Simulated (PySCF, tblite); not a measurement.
**C₃H₆GeO: geometry, infrared bands, NMR shifts and spin-spin couplings**

Wanted: the infrared bands, NMR shifts and spin-spin couplings of C₃H₆GeO (`C=[CH][GeH2][CH]=O`), by calculation.

Programs: tblite 0.8.0 and PySCF 2.14.0, with density-fitted response routines of our own. Each step states its level of theory. These are calculated values for one molecule in the gas phase, unless marked as measured. Atoms count from 0, in the outputs and in this text.

## 1. The starting structure

11 atoms, charge 0, multiplicity 1; geometry from: force field or distance geometry start.

Bonds of the start (Å): C0–C1 1.33, C1–Ge2 1.94, Ge2–C3 1.92, C3–O4 1.20, C0–H5 1.08, C0–H6 1.09, C1–H7 1.07, Ge2–H8 1.55, Ge2–H9 1.55, C3–H10 1.09.

## 2. Relaxing the molecule with GFN2-xTB

What the job is given:

```
{"job": {"kind": "relax", "xc": "GFN2-xTB", "basis": "xTB"}, "charge": 0, "multiplicity": 1}
C     -1.652300     0.312500     0.845200
C     -1.211600    -0.124400    -0.334700
Ge     0.610600    -0.763900    -0.498800
C      1.819600     0.662900    -0.068100
O      1.807900     1.690800    -0.693300
H     -1.024400     0.329100     1.719000
H     -2.682200     0.672300     0.930100
H     -1.852400    -0.132800    -1.188100
H      0.853100    -1.219300    -1.961600
H      0.822100    -1.955400     0.464500
H      2.515000     0.530900     0.759700
```

Launch:

```console
$ OMP_NUM_THREADS=1 python probes_run.py task.json out
```

This one command runs all jobs of the session in turn.

Standard output:

```text
step      E/eV     max force
  0    -418.17198    1.808
  1    -418.23566    0.927
  2    -418.26541    0.471
  3    -418.27236    0.238
  4    -418.27594    0.269
  5    -418.28254    0.308
  6    -418.28705    0.208
  7    -418.28955    0.156
  8    -418.29181    0.132
  9    -418.29363    0.130
 10    -418.29483    0.076
 11    -418.29548    0.055
 12    -418.29601    0.064
 13    -418.29653    0.062
 14    -418.29696    0.050
 15    -418.29727    0.045
 16    -418.29757    0.054
 17    -418.29800    0.070
 18    -418.29860    0.085
 19    -418.29922    0.067
 20    -418.29971    0.049
 21    -418.30012    0.058
 22    -418.30047    0.055
 23    -418.30073    0.040
 24    -418.30086    0.023
 25    -418.30094    0.027
 26    -418.30102    0.031
 27    -418.30115    0.045
 28    -418.30133    0.056
 29    -418.30152    0.044
 30    -418.30169    0.034
 31    -418.30188    0.038
 32    -418.30213    0.055
 33    -418.30246    0.074
 34    -418.30279    0.059
 35    -418.30302    0.040
 36    -418.30317    0.029
 37    -418.30328    0.034
 38    -418.30339    0.035
 39    -418.30347    0.025
 40    -418.30353    0.022
 41    -418.30358    0.022
 42    -418.30364    0.028
 43    -418.30371    0.024
 44    -418.30377    0.020
 45    -418.30380    0.012
 46    -418.30381    0.011
 47    -418.30383    0.014
 48    -418.30387    0.022
 49    -418.30392    0.029
 50    -418.30400    0.030
 51    -418.30410    0.032
 52    -418.30421    0.037
 53    -418.30435    0.037
 54    -418.30452    0.038
 55    -418.30472    0.037
 56    -418.30487    0.035
 57    -418.30500    0.037
 58    -418.30521    0.060
 59    -418.30556    0.079
 60    -418.30611    0.092
 61    -418.30624    0.343
 62    -418.30744    0.088
 63    -418.30827    0.063
 64    -418.30858    0.546
 65    -418.31050    0.080
 66    -418.31176    0.073
 67    -418.29685    1.329
 68    -418.31290    0.051
 69    -418.31371    0.047
 70    -418.30196    1.203
 71    -418.31501    0.043
 72    -418.31593    0.048
 73    -418.29862    1.365
 74    -418.31709    0.054
 75    -418.31800    0.066
 76    -418.30186    1.371
 77    -418.31949    0.082
 78    -418.32063    0.104
 79    -418.30550    1.363
 80    -418.32264    0.131
 81    -418.32407    0.152
 82    -418.31073    1.389
 83    -418.32684    0.158
 84    -418.32858    0.196
 85    -418.32166    1.029
 86    -418.33246    0.265
 87    -418.33432    0.178
 88    -418.33307    0.828
 89    -418.33869    0.153
 90    -418.34013    0.139
 91    -418.34307    0.197
 92    -418.34407    0.091
 93    -418.34495    0.068
 94    -418.34567    0.060
 95    -418.34672    0.058
 96    -418.34779    0.082
 97    -418.34837    0.071
 98    -418.34880    0.104
 99    -418.34911    0.129
100    -418.34947    0.140
101    -418.34994    0.133
102    -418.35024    0.072
103    -418.35042    0.084
104    -418.35059    0.032
105    -418.35082    0.030
106    -418.35137    0.048
107    -418.35194    0.070
108    -418.35264    0.084
109    -418.35338    0.075
110    -418.35399    0.080
111    -418.35418    0.083
112    -418.35445    0.068
113    -418.35455    0.038
114    -418.35463    0.022
115    -418.35469    0.018
116    -418.35476    0.017
117    -418.35481    0.022
118    -418.35487    0.016
119    -418.35492    0.021
120    -418.35496    0.013
121    -418.35499    0.015
122    -418.35500    0.011
123    -418.35502    0.011
124    -418.35503    0.009
```

Along the way: (not every step is listed)

```csv
step,energy from step 0 (eV),largest force (eV/Å)
0,0.0000,1.8082
1,-0.0637,0.9274
2,-0.0934,0.4707
3,-0.1004,0.2375
4,-0.1040,0.2694
5,-0.1106,0.3081
6,-0.1151,0.2083
7,-0.1176,0.1562
8,-0.1198,0.1323
19,-0.1272,0.0668
30,-0.1297,0.0337
41,-0.1316,0.0223
52,-0.1322,0.0372
63,-0.1363,0.0628
74,-0.1451,0.0536
85,-0.1497,1.0291
96,-0.1758,0.0820
107,-0.1800,0.0704
118,-0.1829,0.0156
119,-0.1829,0.0210
120,-0.1830,0.0133
121,-0.1830,0.0149
122,-0.1830,0.0110
123,-0.1830,0.0107
124,-0.1830,0.0088
```

Distances of close pairs at the start and the end, largest changes first:

```csv
bond,before (Å),after (Å),change (Å)
Ge2–C3,1.919,2.003,+0.084
Ge2–H8,1.551,1.501,-0.050
Ge2–H9,1.547,1.506,-0.041
C3–H10,1.089,1.112,+0.022
C1–H7,1.067,1.084,+0.017
C1–Ge2,1.938,1.954,+0.016
C0–H6,1.094,1.080,-0.014
C0–C1,1.333,1.323,-0.010
```

The final coordinates are the input of the step that follows.

## 3. Vibrational analysis with GFN2-xTB

What the job is given:

```
{"job": {"kind": "ir", "xc": "GFN2-xTB", "basis": "xTB"}, "charge": 0, "multiplicity": 1}
C     -1.898359    -0.039249     0.905636
C     -1.160075     0.123060    -0.180663
Ge     0.608984    -0.666024    -0.436452
C      2.019869     0.752619    -0.346542
O      2.659301     1.127214    -1.287227
H     -1.564601    -0.653213     1.727652
H     -2.867043     0.423388     1.022224
H     -1.529812     0.746332    -0.986459
H      0.704627    -1.362201    -1.762613
H      0.852643    -1.662591     0.666141
H      2.179891     1.213335     0.652339
```

Standard output:

```text
mode    cm-1     km/mol
  1      45.2      6.61
  2      53.4      2.02
  3     130.7      1.64
  4     243.5     11.89
  5     252.0      0.64
  6     411.8     32.25
  7     455.4      6.82
  8     516.7     32.52
  9     586.4     37.73
 10     630.4    160.15
 11     665.4    101.48
 12     774.2    149.61
 13     810.9     92.51
 14     914.3     22.39
 15     993.5      9.55
 16    1021.5     16.02
 17    1245.2      6.35
 18    1339.0     65.31
 19    1399.3      2.07
 20    1648.6      1.52
 21    1749.3    283.34
 22    1938.9    248.25
 23    2020.7    476.83
 24    2670.4    151.88
 25    3015.8     30.28
 26    3067.9     24.33
 27    3092.5     38.20
```

Which atoms move in the most intense modes:

```csv
cm⁻¹,km/mol,atoms
630,160.2,"H9 53 %, C1 14 %, H8 11 %"
665,101.5,"H8 63 %, C3 18 %"
774,149.6,"H10 32 %, H9 24 %, C3 22 %, H8 18 %"
811,92.5,"H9 37 %, H8 31 %, H10 17 %, C3 12 %"
1749,283.3,"C3 56 %, O4 43 %"
1939,248.2,"H9 72 %, H8 27 %"
2021,476.8,"H8 71 %, H9 27 %"
2670,151.9,H10 94 %
```

## 4. NMR shieldings: PBE0/pcSseg-1

The job, as its differences from that of step 3:

```diff
@@ -1,2 +1,2 @@
-{"job": {"kind": "ir", "xc": "GFN2-xTB", "basis": "xTB"}, "charge": 0, "multiplicity": 1}
+{"job": {"kind": "nmr", "xc": "PBE0", "basis": "pcSseg-1"}, "charge": 0, "multiplicity": 1}
 C     -1.898359    -0.039249     0.905636
```

Level: GIAO PBE0/pcSseg-1 NMR shielding, non-relativistic, gas phase.

Standard output:

```text
coarse grid: 42968 points
cycle   1  E = -2269.2114087476  dE = -1.577e-01  |g| = 1.116e+00  |ddm| = 3.088e+00
cycle   2  E = -2268.7447145064  dE =  4.667e-01  |g| = 1.870e+00  |ddm| = 1.873e+00
cycle   3  E = -2269.3386657194  dE = -5.940e-01  |g| = 3.868e-01  |ddm| = 1.552e+00
cycle   4  E = -2269.3643310323  dE = -2.567e-02  |g| = 8.858e-02  |ddm| = 2.398e-01
cycle   5  E = -2269.3653284810  dE = -9.974e-04  |g| = 1.649e-02  |ddm| = 6.560e-02
cycle   6  E = -2269.3653733844  dE = -4.490e-05  |g| = 8.324e-03  |ddm| = 1.836e-02
cycle   7  E = -2269.3653900118  dE = -1.663e-05  |g| = 2.025e-03  |ddm| = 6.682e-03
cycle   8  E = -2269.3653909260  dE = -9.141e-07  |g| = 4.055e-04  |ddm| = 2.233e-03
final grid: 90104 points
cycle   9  E = -2269.3653831137  dE =  6.005e-08  |g| = 7.908e-04  |ddm| = 1.308e-03
cycle  10  E = -2269.3653827087  dE =  4.050e-07  |g| = 1.672e-03  |ddm| = 1.353e-03
cycle  11  E = -2269.3653832364  dE = -5.277e-07  |g| = 6.227e-05  |ddm| = 9.231e-04
cycle  12  E = -2269.3653832372  dE = -8.822e-10  |g| = 1.067e-05  |ddm| = 5.995e-05
converged SCF energy = -2269.3653832372

GIAO shielding tensors (ppm)
atom      isotropic    diamagn.    paramagn.     s11        s22        s33       span
  0 C       41.824     254.137    -212.312    -81.350     48.156    158.667    240.017
  1 C       48.799     259.725    -210.926    -64.866     37.521    173.742    238.607
  2 Ge    1504.591    2755.467   -1250.876   1465.140   1484.954   1563.678     98.538
  3 C      -50.145     252.155    -302.300   -158.066    -79.593     87.225    245.291
  4 O     -584.634     397.628    -982.262  -1598.384   -534.183    378.665   1977.049
  5 H       25.311      31.532      -6.222     21.598     24.343     29.991      8.394
  6 H       25.045      29.001      -3.956     21.950     24.386     28.800      6.850
  7 H       25.228      31.784      -6.556     23.606     24.239     27.839      4.233
  8 H       27.546      28.910      -1.364     21.848     22.388     38.402     16.554
  9 H       27.210      29.397      -2.187     21.691     22.764     37.176     15.484
 10 H       19.422      28.441      -9.019     13.191     19.365     25.708     12.517
```

Run time: 22 s. Hardware: 1 thread of Arm Neoverse N1, shared host; peak memory 0.77 GiB.

The references, computed at this level on geometries of the same kind, shield at (ppm): 1H TMS 31.72, 13C TMS 186.9, 17O H2O 336.1, 73Ge GeMe4 1331. Their shielding less the atom's gives the shift. The references are single molecules in the gas phase, so shifts against H2O, NH3, PH3, H3PO4 or CFCl3 are not on the usual liquid scales and can be off by tens of ppm. Atoms listed in one row are averaged.

```csv
atoms,environment,σ (ppm),δ (ppm)
C3,carbonyl carbon,-50.1,237.1
C0,terminal =CH2 carbon,41.8,145.1
C1,alkene CH,48.8,138.1
H10,hydrogen on a carbonyl carbon,19.42,12.30
H6,hydrogen on a terminal =CH2 carbon,25.05,6.67
H7,hydrogen on an alkene CH,25.23,6.49
H5,hydrogen on a terminal =CH2 carbon,25.31,6.41
"H8, H9",hydrogen on a germanium bonded to 2 C,27.38,4.34
Ge2,"germanium bonded to 2 C, 2 H",1505,-174
O4,carbonyl oxygen,-584.6,920.7
```

The run also stored atomic charges by several schemes (e):

```csv
atoms,Mulliken,IAO,Hirshfeld,ESP fit
C0,-0.12,-0.28,-0.09,-0.39
C1,-0.51,-0.38,-0.13,-0.20
Ge2,0.50,0.58,0.33,0.28
C3,-0.01,0.04,0.06,0.33
O4,-0.32,-0.34,-0.21,-0.40
```

Mayer bond orders: C0–C1 1.95, C1–Ge2 0.90, Ge2–C3 0.82, C3–O4 1.97.

## 5. J couplings: B3LYP/pcSseg-1+pcJ-1

The job, as its differences from that of step 4:

```diff
@@ -1,2 +1,2 @@
-{"job": {"kind": "nmr", "xc": "PBE0", "basis": "pcSseg-1"}, "charge": 0, "multiplicity": 1}
+{"job": {"kind": "j", "xc": "B3LYP", "basis": "pcJ-1"}, "charge": 0, "multiplicity": 1}
 C     -1.898359    -0.039249     0.905636
```

Method: B3LYP/pcJ-1 Ge:pcSseg-1 indirect spin-spin coupling, non-relativistic, gas phase.

Standard output:

```text
coarse grid: 42968 points
cycle   1  E = -2269.7653756975  dE = -1.720e-01  |g| = 1.208e+00  |ddm| = 2.911e+00
cycle   2  E = -2269.1175646760  dE =  6.478e-01  |g| = 2.151e+00  |ddm| = 2.263e+00
cycle   3  E = -2269.9021805575  dE = -7.846e-01  |g| = 4.803e-01  |ddm| = 1.943e+00
cycle   4  E = -2269.9412499338  dE = -3.907e-02  |g| = 1.080e-01  |ddm| = 2.968e-01
cycle   5  E = -2269.9427560658  dE = -1.506e-03  |g| = 2.467e-02  |ddm| = 8.636e-02
cycle   6  E = -2269.9428661813  dE = -1.101e-04  |g| = 1.263e-02  |ddm| = 2.741e-02
cycle   7  E = -2269.9429041180  dE = -3.794e-05  |g| = 2.810e-03  |ddm| = 9.823e-03
cycle   8  E = -2269.9429059629  dE = -1.845e-06  |g| = 4.511e-04  |ddm| = 2.993e-03
final grid: 90104 points
cycle   9  E = -2269.9428727029  dE =  8.330e-08  |g| = 9.125e-04  |ddm| = 1.351e-03
cycle  10  E = -2269.9428720589  dE =  6.441e-07  |g| = 2.081e-03  |ddm| = 1.604e-03
cycle  11  E = -2269.9428728633  dE = -8.044e-07  |g| = 9.044e-05  |ddm| = 1.115e-03
cycle  12  E = -2269.9428728653  dE = -2.077e-09  |g| = 1.761e-05  |ddm| = 9.586e-05
cycle  13  E = -2269.9428728654  dE = -6.185e-11  |g| = 5.344e-06  |ddm| = 1.614e-05
converged SCF energy = -2269.9428728654

Indirect spin-spin couplings (Hz)
  i      j    bonds     total        FC       PSO       DSO        SD
  0 C    1 C    1     71.278    81.200   -10.122     0.200         -
  0 C    3 C    3      2.358     2.384     0.026    -0.053         -
  0 C    5 H    1    163.476   162.536     0.261     0.680         -
  0 C    6 H    1    165.683   164.859     0.222     0.602         -
  0 C    7 H    2     -3.680    -1.873    -1.386    -0.421         -
  0 C    8 H    3      5.748     6.162     0.224    -0.638         -
  0 C    9 H    3      3.123     3.254    -0.138     0.007         -
  0 C   10 H    4      0.740     0.788     0.029    -0.076         -
  1 C    3 C    2      3.071     3.235    -0.128    -0.036         -
  1 C    4 O    3     -0.691    -0.731    -0.002     0.042         -
  1 C    5 H    2     -0.798     0.837    -1.314    -0.321         -
  1 C    6 H    2     -1.429     0.244    -1.258    -0.415         -
  1 C    7 H    1    161.130   159.934     0.100     1.096         -
  1 C    8 H    2      7.458     8.046     0.021    -0.609         -
  1 C    9 H    2      5.231     5.850    -0.059    -0.560         -
  1 C   10 H    3      0.059     0.124     0.031    -0.096         -
  3 C    4 O    1     41.801    15.491    26.379    -0.069         -
  3 C    5 H    4     -0.797    -0.622    -0.011    -0.163         -
  3 C    7 H    3     -0.073    -0.023     0.024    -0.074         -
  3 C    8 H    2      6.380     6.908    -0.014    -0.514         -
  3 C    9 H    2     11.908    12.427    -0.083    -0.436         -
  3 C   10 H    1    168.157   168.366    -1.458     1.249         -
  4 O    8 H    3     -0.446    -0.457    -0.025     0.036         -
  4 O    9 H    3     -2.135    -2.610     0.110     0.365         -
  4 O   10 H    2     -0.541    -5.107     4.220     0.346         -
  5 H    6 H    2      1.974     1.478     3.806    -3.309         -
  5 H    7 H    3     21.018    21.275     2.792    -3.049         -
  5 H    8 H    4     -1.961    -0.326     0.802    -2.437         -
  5 H    9 H    4      0.661    -0.251    -1.041     1.953         -
  5 H   10 H    5     -0.247    -0.135    -0.088    -0.025         -
  6 H    7 H    3     14.650    14.810     0.259    -0.420         -
  6 H    8 H    4      0.529     1.354     1.053    -1.879         -
  6 H    9 H    4     -0.775    -0.565     1.080    -1.291         -
  6 H   10 H    5     -0.160    -0.030     0.500    -0.630         -
  7 H    8 H    3     -0.499    -0.025     0.295    -0.770         -
  7 H    9 H    3      6.634     8.744     1.681    -3.790         -
  7 H   10 H    4     -0.199     0.018     0.570    -0.788         -
  8 H    9 H    2      9.531    13.015     1.120    -4.604         -
  8 H   10 H    3      7.630     9.665     1.623    -3.658         -
  9 H   10 H    3     -1.814    -1.519     0.193    -0.487         -
```

It took 45 s on 1 thread of Arm Neoverse N1, shared host; peak memory 0.84 GiB.

Couplings of 1 Hz or more, nine at most for each number of bonds, with means over like pairs (isotopes 13C, 1H, 17O):

```csv
pair,bonds,J (Hz),Fermi contact (Hz),dihedral (°)
C3–H10,1,168.2,168.4,–
C0–H6,1,165.7,164.9,–
C0–H5,1,163.5,162.5,–
C1–H7,1,161.1,159.9,–
C0–C1,1,71.3,81.2,–
C3–O4,1,41.8,15.5,–
H8–H9,2,9.5,13.0,–
C3–H8,2,9.1,9.7,–
C1–H8,2,6.3,6.9,–
C0–H7,2,-3.7,-1.9,–
C1–C3,2,3.1,3.2,–
H5–H6,2,2.0,1.5,–
C1–H6,2,-1.4,0.2,–
H5–H7,3,21.0,21.3,180
H6–H7,3,14.7,14.8,0
C0–H8,3,4.4,4.7,–
H7–H8,3,3.1,4.4,–
H8–H10,3,2.9,4.1,–
C0–C3,3,2.4,2.4,-109
O4–H8,3,-1.3,-1.5,–
```

The spin-dipole term was not solved, so all couplings lack that part.

The response was solved for the nuclei of C, H alone, so couplings that need other nuclei can be missing.

Quadrupole couplings from the field gradients of the same density:

```csv
atom,isotope,eQq/h (MHz),η
Ge2,73Ge,18.0,0.48
O4,17O,12.7,0.69
```

Joined with the shifts from before (PBE0/pcSseg-1, unscaled), the couplings predict the line list below for 500 MHz.

1H NMR δ 12.30 (t, J = 2.9 Hz, 1H), 6.67 (m, 1H), 6.49 (m, 1H), 6.41 (m, 1H), 4.34 (m, 2H).

## 6. What came out

| quantity | value |
| --- | --- |
| strongest single infrared mode (GFN2-xTB) | 2021 cm⁻¹, 477 km/mol |
| zero-point energy (GFN2-xTB) | 45.3 kcal/mol |
| 13C shifts against TMS (PBE0/pcSseg-1) | 237.1, 145.1, 138.1 ppm |
| 1H shifts against TMS (PBE0/pcSseg-1, means over atoms taken as alike) | 12.30, 6.67, 6.49, 6.41, 4.34 ppm |
| 73Ge shifts against GeMe4 (PBE0/pcSseg-1) | -174 ppm |
| 17O shifts against H2O (PBE0/pcSseg-1) | 920.7 ppm |
| largest coupling of the table (B3LYP/pcSseg-1+pcJ-1) | 1J(C,H) C3–H10, 168.2 Hz |

In words: Over 124 steps the energy fell by 0.183 eV; of the close pairs, Ge2–C3 changed most, 1.919 to 2.003 Å. No mode is imaginary among the 27: a minimum at this level. The strongest single mode, at 2021 cm⁻¹, moves mainly H8. Unscaled tight-binding wavenumbers are off by several per cent, some by more. Its intensities can rank the bands wrongly. At PBE0/pcSseg-1: The widest tensor belongs to O4: span 1977 ppm, with a paramagnetic part of -982 ppm. Of the pairs tabulated at B3LYP/pcSseg-1+pcJ-1, C3–H10 couples most strongly (168.2 Hz; Fermi contact 168.4 Hz). Couplings across rotatable bonds belong to this one conformer; where others are populated, the observed values are averages. Spin-orbit coupling is left out, which matters for shieldings and couplings at and beside the heavy atoms.
